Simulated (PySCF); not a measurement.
# Cm⁷⁴⁺: dipole response in even-tempered 16s10p7d4f3g

Aim: the static polarisability and the C₆ coefficient of Cm⁷⁴⁺, method by method.

Method: unrestricted determinants in a Gaussian basis, no spin-orbit coupling in the energies. Code: PySCF 2.14.0.

### 1 The system

| Property | Result |
| --- | --- |
| Element | curium (Z = 96) |
| Basis | an even-tempered Gaussian basis (16 s from 25 bohr⁻², ratio 2.5; 10 p from 33 bohr⁻², ratio 2.5; 7 d from 33 bohr⁻², ratio 2.5; 4 f from 120 bohr⁻², ratio 2.7; 3 g from 180 bohr⁻², ratio 2.7) |
| Hamiltonian | the non-relativistic Hamiltonian (point nucleus) |
| State 1 | Cm⁷⁴⁺: [Ar] 3d4, high-spin 5D determinant |
| Methods | UHF, PBE0 |

The outer shells:

Cm74+ [Ar] 3d4
```
[Ar] core
3d [↑ ][↑ ][↑ ][↑ ][  ]
```

The runs were made by one driver on top of PySCF. The scripts below sum up each run's settings (the driver also hands on starting orbitals that pick excited configurations, and frozen orbitals as a list rather than a count), and the logs come from the driver's own runs. The driver starts from symmetry-adapted Hartree-Fock orbitals, holds the occupation by maximum overlap and uses a logarithmic radial grid for functionals, so a plain start would take other cycles.

The integrals over 136 functions and the set-up took 0.77 s of CPU time.

### 2 Cm⁷⁴⁺, method by method

**UHF**

input.py

```python
from pyscf import gto, scf, dft, mp, cc
mol = gto.M(atom="Cm 0 0 0", charge=74, spin=4, symmetry="D2h",
            basis=gto.etbs([(0, 16, 25, 2.5), (1, 10, 33, 2.5), (2, 7, 33, 2.5), (3, 4, 120, 2.7), (4, 3, 180, 2.7)]))
mf = scf.UHF(mol)
mf.irrep_nelec = {'Ag': (4, 3), 'B1g': (1, 0), 'B2g': (1, 0), 'B3g': (1, 0), 'B1u': (2, 2), 'B2u': (2, 2), 'B3u': (2, 2)}
mf.kernel()
```

Log:

```text
damping factor = 0
level_shift factor = 0
DIIS = <class 'pyscf.scf.diis.CDIIS'>
diis_start_cycle = 1
diis_space = 10
diis_damp = 0
SCF conv_tol = 1e-09
SCF conv_tol_grad = None
number electrons alpha = 13  beta = 9
cycle= 1 E= -22279.7909232742  delta_E= -0.0101  |g|= 0.0742  |ddm|= 0.0168
cycle= 2 E= -22279.7910486244  delta_E= -0.000125  |g|= 0.0124  |ddm|= 0.00287
cycle= 3 E= -22279.7910533306  delta_E= -4.71e-06  |g|= 0.000656  |ddm|= 0.000651
cycle= 4 E= -22279.7910533434  delta_E= -1.28e-08  |g|= 1.66e-06  |ddm|= 3.58e-05
cycle= 5 E= -22279.7910533434  delta_E= 3.64e-12  |g|= 3.68e-08  |ddm|= 6.55e-08
converged SCF energy = -22279.7910533434  <S^2> = 6.0000842  2S+1 = 5.0000337
```

It used 47 s of CPU time after the integrals (shared host).

The occupied shells:

```csv
shell,electrons,mean orbital energy (eV),spread (eV),rms radius (bohr)
1s α,1,-116288.4,0,0.0182
1s β,1,-116286.8,0,0.0182
2s α,1,-25166.1,0,0.0706
2s β,1,-25105.8,0,0.0706
2p α,3,-24584.7,3.629,0.0605
2p β,3,-24528.2,13.326,0.0605
3s α,1,-10064.9,0,0.166
3s β,1,-10017.2,0,0.166
3p α,3,-9814.4,5.291,0.158
3p β,3,-9748.6,14.967,0.158
3d α,4,-9415.3,15.698,0.135
```

⟨S²⟩ = 6.000, ⟨L²⟩ = 6.00.

The driver then solved the coupled dipole response at imaginary frequencies: mean α = 0.001543 bohr³ (xx, yy, zz: 0.001614, 0.001614, 0.001402), C₆ = 4.812e-05 au for a like pair.

A non-relativistic calculation at this Z misses sizeable relativistic shifts. Spin-orbit coupling is strong in this species (close to jj coupling), so the high-spin LS determinant is a model state, not a physical level.

**PBE0**

input.py, as changed from the run before:

```diff
@@ -3,3 +3,3 @@
             basis=gto.etbs([(0, 16, 25, 2.5), (1, 10, 33, 2.5), (2, 7, 33, 2.5), (3, 4, 120, 2.7), (4, 3, 180, 2.7)]))
-mf = scf.UHF(mol)
+mf = dft.UKS(mol, xc="PBE0")
 mf.irrep_nelec = {'Ag': (4, 3), 'B1g': (1, 0), 'B2g': (1, 0), 'B3g': (1, 0), 'B1u': (2, 2), 'B2u': (2, 2), 'B3u': (2, 2)}
```

Log:

```text
damping factor = 0
level_shift factor = 0
DIIS = <class 'pyscf.scf.diis.CDIIS'>
diis_start_cycle = 1
diis_space = 10
diis_damp = 0
SCF conv_tol = 1e-09
SCF conv_tol_grad = None
number electrons alpha = 13  beta = 9
XC functionals = PBE0
    C. Adamo and V. Barone.,  J. Chem. Phys. 110, 6158 (1999)
    M. Ernzerhof and G. E. Scuseria.,  J. Chem. Phys. 110, 5029 (1999)
cycle= 1 E= -22280.1108302252  delta_E= -0.0121  |g|= 0.0508  |ddm|= 0.0311
cycle= 2 E= -22280.1108426283  delta_E= -1.24e-05  |g|= 0.00158  |ddm|= 0.000917
cycle= 3 E= -22280.1108426718  delta_E= -4.35e-08  |g|= 9.96e-05  |ddm|= 6.33e-05
cycle= 4 E= -22280.1108426719  delta_E= -7.64e-11  |g|= 2.53e-06  |ddm|= 2.84e-06
converged SCF energy = -22280.1108426719  <S^2> = 6.0000368  2S+1 = 5.0000147
```

CPU time 67 s on a shared host, the integrals not counted.

The driver then solved the coupled dipole response at imaginary frequencies: mean α = 0.001537 bohr³ (xx, yy, zz: 0.001609, 0.001609, 0.001393), C₆ = 4.797e-05 au for a like pair.

Radial density 4πr²ρ of Cm⁷⁴⁺ at UHF:

```csv
r (bohr),density,spin density
0.000266,0.537,0.000
0.000447,1.47,0.000
0.000751,3.91,0.000
0.00126,10.0,0.000
0.00213,24.1,0.000
0.00358,51.6,-0.001
0.00601,91.9,-0.001
0.0101,122,0.005
0.0170,117,0.106
0.0286,129,1.224
0.0481,163,8.687
0.0810,99.3,29.198
0.136,102,29.074
0.229,20.5,3.773
0.385,0.183,0.030
```

### 3 Polarisabilities and C₆

Cm⁷⁴⁺, in atomic units:

```csv
method,mean α,C₆ (like pair),S(−4)
UHF,0.001543,4.812e-05,4.868e-06
PBE0,0.001537,4.797e-05,4.819e-06
```

α(iu) at PBE0:

```csv
u (hartree),α(iu) (bohr³)
0,0.001537
3.00,0.001495
6.00,0.001385
12.0,0.001089
18.0,0.0008382
24.0,0.0006670
30.0,0.0005551
45.0,0.0004085
60.0,0.0003409
90.0,0.0002736
150,0.0002014
```

### 4 Outcome

```
  quantity                                    value
α of Cm⁷⁴⁺  0.001537 (PBE0) to 0.001543 (UHF) bohr³
```

What this shows: A single London oscillator with the computed α and C₆ of Cm⁷⁴⁺ at UHF would have ω = 4 C₆ / (3 α²) = 26.9 hartree. The basis is finite, and no extrapolation was made.
